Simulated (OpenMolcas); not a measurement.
# A workflow on C8H18 (hexamethylethane)

Wanted: a single-point energy (HF/ANO-RCC-VDZ), then a single-point energy (CASSCF(6,6)/ANO-RCC-VDZ), then a single-point energy (CASPT2(6,6)/ANO-RCC-VDZ) of C8H18 (hexamethylethane). 

The results are computed with OpenMolcas 26.06.

**1. The molecule**

C8H18 has 26 atoms, charge 0, and is taken as a singlet. SMILES: `CC(C)(C)C(C)(C)C`. The shape is that of a PBE0-D4/def2-TZVP optimisation. This is one conformer, not always the lowest.

Some bond lengths: C1–C2 1.530 Å, C2–C3 1.530 Å, C2–C4 1.530 Å, C2–C5 1.571 Å, C5–C6 1.530 Å, C5–C7 1.530 Å, C5–C8 1.530 Å, C1–H9 1.092 Å, C1–H10 1.093 Å, C1–H11 1.093 Å, C3–H12 1.093 Å, C3–H13 1.092 Å, C3–H14 1.093 Å, C4–H15 1.092 Å, C4–H16 1.093 Å, C4–H17 1.093 Å. Some angles: C1–C2–C3 107.7°, C1–C2–C4 107.7°, C1–C2–C5 111.2°, C3–C2–C4 107.7°, C3–C2–C5 111.2°, C4–C2–C5 111.2°, C2–C5–C6 111.2°, C2–C5–C7 111.2°, C2–C5–C8 111.2°, C6–C5–C7 107.7°.

**2. The energy at HF/ANO-RCC-VDZ (DKH2, RICD fitting) (run 1)**

File step1.input:

```
>>> EXPORT MOLCAS_PRINT=2

&GATEWAY
 Coord
 26
 bohr
 C     -1.78768091    -0.85491210    -3.12107167
 C     -0.43879441    -1.28463582    -0.59961010
 C      1.81224735    -3.03093173    -1.09377348
 C     -2.26842724    -2.68360007     1.14857554
 C      0.43860543     1.28463582     0.59961010
 C     -1.69602920     3.23483318     0.57126421
 C      2.67358452     2.40694416    -0.85226648
 C      1.26630548     0.92785553     3.34708291
 H     -3.59879443     0.10091138    -2.87276165
 H     -0.64987681     0.25927042    -4.43499824
 H     -2.16789381    -2.67358452    -4.02492767
 H      2.95912214    -3.32383928     0.59772037
 H      3.04075831    -2.30225334    -2.58231075
 H      1.13326876    -4.88418614    -1.70547783
 H     -1.33679226    -3.34953956     2.86463583
 H     -3.02979790    -4.34032296     0.17650042
 H     -3.87072602    -1.50648967     1.70509988
 H     -3.41813661     2.51976081     1.45754576
 H     -1.11569430     4.91668943     1.62176296
 H     -2.16468128     3.83633301    -1.34567397
 H      4.38114105     1.26970698    -0.63627079
 H      2.27900971     2.59402705    -2.87011604
 H      3.09423756     4.29629234    -0.12944624
 H      2.70136350    -0.54310729     3.54531518
 H     -0.32049755     0.44389667     4.57332619
 H      2.08436792     2.68586774     4.06064350
 Basis=ANO-RCC-VDZ
 Group=NoSym
 RICD

&SEWARD

&SCF
 PrOrbitals=1 1
```

Launch:

```sh
$ export MOLCAS_MEM=1860
$ pymolcas step1.input > step1.log
```

Standard output:

```text
--- Start Module: gateway ---
[...]
--- Stop Module: gateway /rc=_RC_ALL_IS_WELL_ ---
--- Start Module: seward ---
[...]
      Basis functions          108
--- Stop Module: seward /rc=_RC_ALL_IS_WELL_ ---
[...]
--- Start Module: scf ---
[...]
       Convergence after  10 Iterations
[...]
::    Total SCF energy                               -313.4652870126
[...]
      Total spin, S                                     0.0000000000
[...]
      Total electronic charge=   66.000000
      Total            charge=   -0.000000
[...]
      Dipole Moment (debye):
      Origin of the operator (angstrom)=   -0.0000    0.0000   -0.0000
                   X= -9.3438E-06               Y=  4.4869E-05               Z=  1.7048E-04           Total=  1.7653E-04
      Quadrupole Moment (debye*angstrom):
[...]
--- Stop Module: scf /rc=_RC_ALL_IS_WELL_ ---
[...]
```

Run time: 4.2 s. Hardware: 1 thread of Intel Xeon 6975P-C (Granite Rapids), shared host; peak memory 0.08 GiB.

**3. A single-point energy at CASSCF(6,6)/ANO-RCC-VDZ (DKH2, RICD fitting) (run 2)**

File step2.inp:

```
&gateway
 coord
 26
 bohr
 C     -1.78768091    -0.85491210    -3.12107167
 C     -0.43879441    -1.28463582    -0.59961010
 C      1.81224735    -3.03093173    -1.09377348
 C     -2.26842724    -2.68360007     1.14857554
 C      0.43860543     1.28463582     0.59961010
 C     -1.69602920     3.23483318     0.57126421
 C      2.67358452     2.40694416    -0.85226648
 C      1.26630548     0.92785553     3.34708291
 H     -3.59879443     0.10091138    -2.87276165
 H     -0.64987681     0.25927042    -4.43499824
 H     -2.16789381    -2.67358452    -4.02492767
 H      2.95912214    -3.32383928     0.59772037
 H      3.04075831    -2.30225334    -2.58231075
 H      1.13326876    -4.88418614    -1.70547783
 H     -1.33679226    -3.34953956     2.86463583
 H     -3.02979790    -4.34032296     0.17650042
 H     -3.87072602    -1.50648967     1.70509988
 H     -3.41813661     2.51976081     1.45754576
 H     -1.11569430     4.91668943     1.62176296
 H     -2.16468128     3.83633301    -1.34567397
 H      4.38114105     1.26970698    -0.63627079
 H      2.27900971     2.59402705    -2.87011604
 H      3.09423756     4.29629234    -0.12944624
 H      2.70136350    -0.54310729     3.54531518
 H     -0.32049755     0.44389667     4.57332619
 H      2.08436792     2.68586774     4.06064350
 basis
 ANO-RCC-VDZ
 group
 NoSym
 ricd

&seward

&rasscf
 fileorb
 $CurrDir/step1.ScfOrb
 spin
 1
 nactel
 6 0 0
 inactive
 30
 ras2
 6
 orblisting
 Nothing
```

Launch:

```sh
$ export MOLCAS_MEM=1860
$ pymolcas step2.inp > step2.log
```

Standard output:

```text
--- Start Module: gateway ---
[...]
--- Stop Module: gateway /rc=_RC_ALL_IS_WELL_ ---
--- Start Module: seward ---
[...]
      Basis functions          108
--- Stop Module: seward /rc=_RC_ALL_IS_WELL_ ---
[...]
--- Start Module: rasscf ---
[...]
      Number of active orbitals                  6
[...]
      Spin quantum number                      0.0
[...]
      Active orbitals                            6
[...]
      Number of CSFs                           175
[...]
      Number of root(s) required                 1
[...]
      Convergence after 42 iterations
[...]
      printout of CI-coefficients larger than  0.05 for root  1
      energy=    -313.519132
      conf/sym  111111     Coeff  Weight
             1  222000  -0.98521 0.97065
            13  220020   0.06901 0.00476
            19  2ud020   0.05363 0.00288
            26  u2du0d   0.05624 0.00316
            38  ud2u0d  -0.06835 0.00467
      Natural orbitals and occupation numbers for root  1
      sym 1:   1.981820   1.982256   1.976614   0.018204   0.021990   0.019116
      ************************************************************************************************************************
      *                                                    Final results                                                     *
[...]
::    RASSCF root number  1 Total energy:   -313.51913196
[...]
      Total electronic charge=   66.000000
      Total            charge=   -0.000000
[...]
      Dipole Moment (debye):
      Origin of the operator (angstrom)=   -0.0000    0.0000   -0.0000
                   X= -6.3277E-03               Y=  9.6081E-04               Z=  2.9051E-03           Total=  7.0287E-03
      Quadrupole Moment (debye*angstrom):
[...]
--- Stop Module: rasscf /rc=_RC_ALL_IS_WELL_ ---
[...]
```

Wall time 11 s (1 thread of Intel Xeon 6975P-C (Granite Rapids), shared host); peak memory 0.08 GiB.

**4. The energy at CASPT2(6,6)/ANO-RCC-VDZ (DKH2, RICD fitting, ipea shift 0.25 Eh, pt2 variant SS) (run 3)**

File step3.input:

```
* C8H18 CASPT2
&gateway
coord
26
bohr
C     -1.78768091    -0.85491210    -3.12107167
C     -0.43879441    -1.28463582    -0.59961010
C      1.81224735    -3.03093173    -1.09377348
C     -2.26842724    -2.68360007     1.14857554
C      0.43860543     1.28463582     0.59961010
C     -1.69602920     3.23483318     0.57126421
C      2.67358452     2.40694416    -0.85226648
C      1.26630548     0.92785553     3.34708291
H     -3.59879443     0.10091138    -2.87276165
H     -0.64987681     0.25927042    -4.43499824
H     -2.16789381    -2.67358452    -4.02492767
H      2.95912214    -3.32383928     0.59772037
H      3.04075831    -2.30225334    -2.58231075
H      1.13326876    -4.88418614    -1.70547783
H     -1.33679226    -3.34953956     2.86463583
H     -3.02979790    -4.34032296     0.17650042
H     -3.87072602    -1.50648967     1.70509988
H     -3.41813661     2.51976081     1.45754576
H     -1.11569430     4.91668943     1.62176296
H     -2.16468128     3.83633301    -1.34567397
H      4.38114105     1.26970698    -0.63627079
H      2.27900971     2.59402705    -2.87011604
H      3.09423756     4.29629234    -0.12944624
H      2.70136350    -0.54310729     3.54531518
H     -0.32049755     0.44389667     4.57332619
H      2.08436792     2.68586774     4.06064350
basis
ANO-RCC-VDZ
group
NoSym
ricd
&seward
&rasscf
fileorb
$CurrDir/step2.RasOrb
spin
1
nactel
6 0 0
inactive
30
ras2
6
orblisting
Nothing
&caspt2
imaginary
0.2
```

Launch:

```sh
$ export MOLCAS_MEM=1860
$ pymolcas step3.input > step3.log
```

Standard output:

```text
--- Start Module: gateway ---
[...]
--- Stop Module: gateway /rc=_RC_ALL_IS_WELL_ ---
[...]
      Basis functions          108
[...]
--- Start Module: rasscf ---
[...]
      Number of active orbitals                  6
[...]
      Spin quantum number                      0.0
[...]
      Active orbitals                            6
[...]
      Number of CSFs                           175
[...]
      Number of root(s) required                 1
[...]
      Convergence after  4 iterations
[...]
      printout of CI-coefficients larger than  0.05 for root  1
      energy=    -313.519132
      conf/sym  111111     Coeff  Weight
             1  222000  -0.98521 0.97065
            13  220020   0.06901 0.00476
            19  2ud020   0.05363 0.00288
            26  u2du0d   0.05624 0.00316
            38  ud2u0d  -0.06835 0.00467
      Natural orbitals and occupation numbers for root  1
      sym 1:   1.981820   1.982256   1.976614   0.018204   0.021990   0.019116
      ************************************************************************************************************************
      *                                                    Final results                                                     *
[...]
::    RASSCF root number  1 Total energy:   -313.51913196
[...]
      Total electronic charge=   66.000000
      Total            charge=   -0.000000
[...]
      Dipole Moment (debye):
      Origin of the operator (angstrom)=   -0.0000    0.0000   -0.0000
                   X= -6.3283E-03               Y=  9.3253E-04               Z=  2.9070E-03           Total=  7.0262E-03
      Quadrupole Moment (debye*angstrom):
[...]
--- Stop Module: rasscf /rc=_RC_ALL_IS_WELL_ ---
[...]
--- Start Module: caspt2 ---
[...]
      E2 (Variational):          -0.6976370979
      Total energy:            -314.2167690615
[...]
      Reference weight:           0.79302
[...]
::    CASPT2 Root  1     Total energy:   -314.21676906
[...]
--- Stop Module: caspt2 /rc=_RC_ALL_IS_WELL_ ---
[...]
```

Wall time 7.8 s (1 thread of Intel Xeon 6975P-C (Granite Rapids), shared host); peak memory 0.08 GiB.

**5. What came out**

```
                                                      quantity          value
                           run 1, HF/ANO-RCC-VDZ: total energy  -313.46529 Eh
                          run 1, HF/ANO-RCC-VDZ: dipole moment         0.00 D
                            run 1, HF/ANO-RCC-VDZ: HOMO energy      -11.54 eV
                            run 1, HF/ANO-RCC-VDZ: LUMO energy        2.54 eV
                          run 1, HF/ANO-RCC-VDZ: HOMO–LUMO gap       14.08 eV
                  run 2, CASSCF(6,6)/ANO-RCC-VDZ: total energy  -313.51913 Eh
run 2, CASSCF(6,6)/ANO-RCC-VDZ: dipole moment (CASSCF density)         0.01 D
                  run 3, CASPT2(6,6)/ANO-RCC-VDZ: total energy  -314.21677 Eh
run 3, CASPT2(6,6)/ANO-RCC-VDZ: dipole moment (CASSCF density)         0.01 D
```

Mulliken charges (run 2, CASSCF(6,6)/ANO-RCC-VDZ) run from -0.25 on C4 to +0.10 on H12; they depend strongly on the basis.
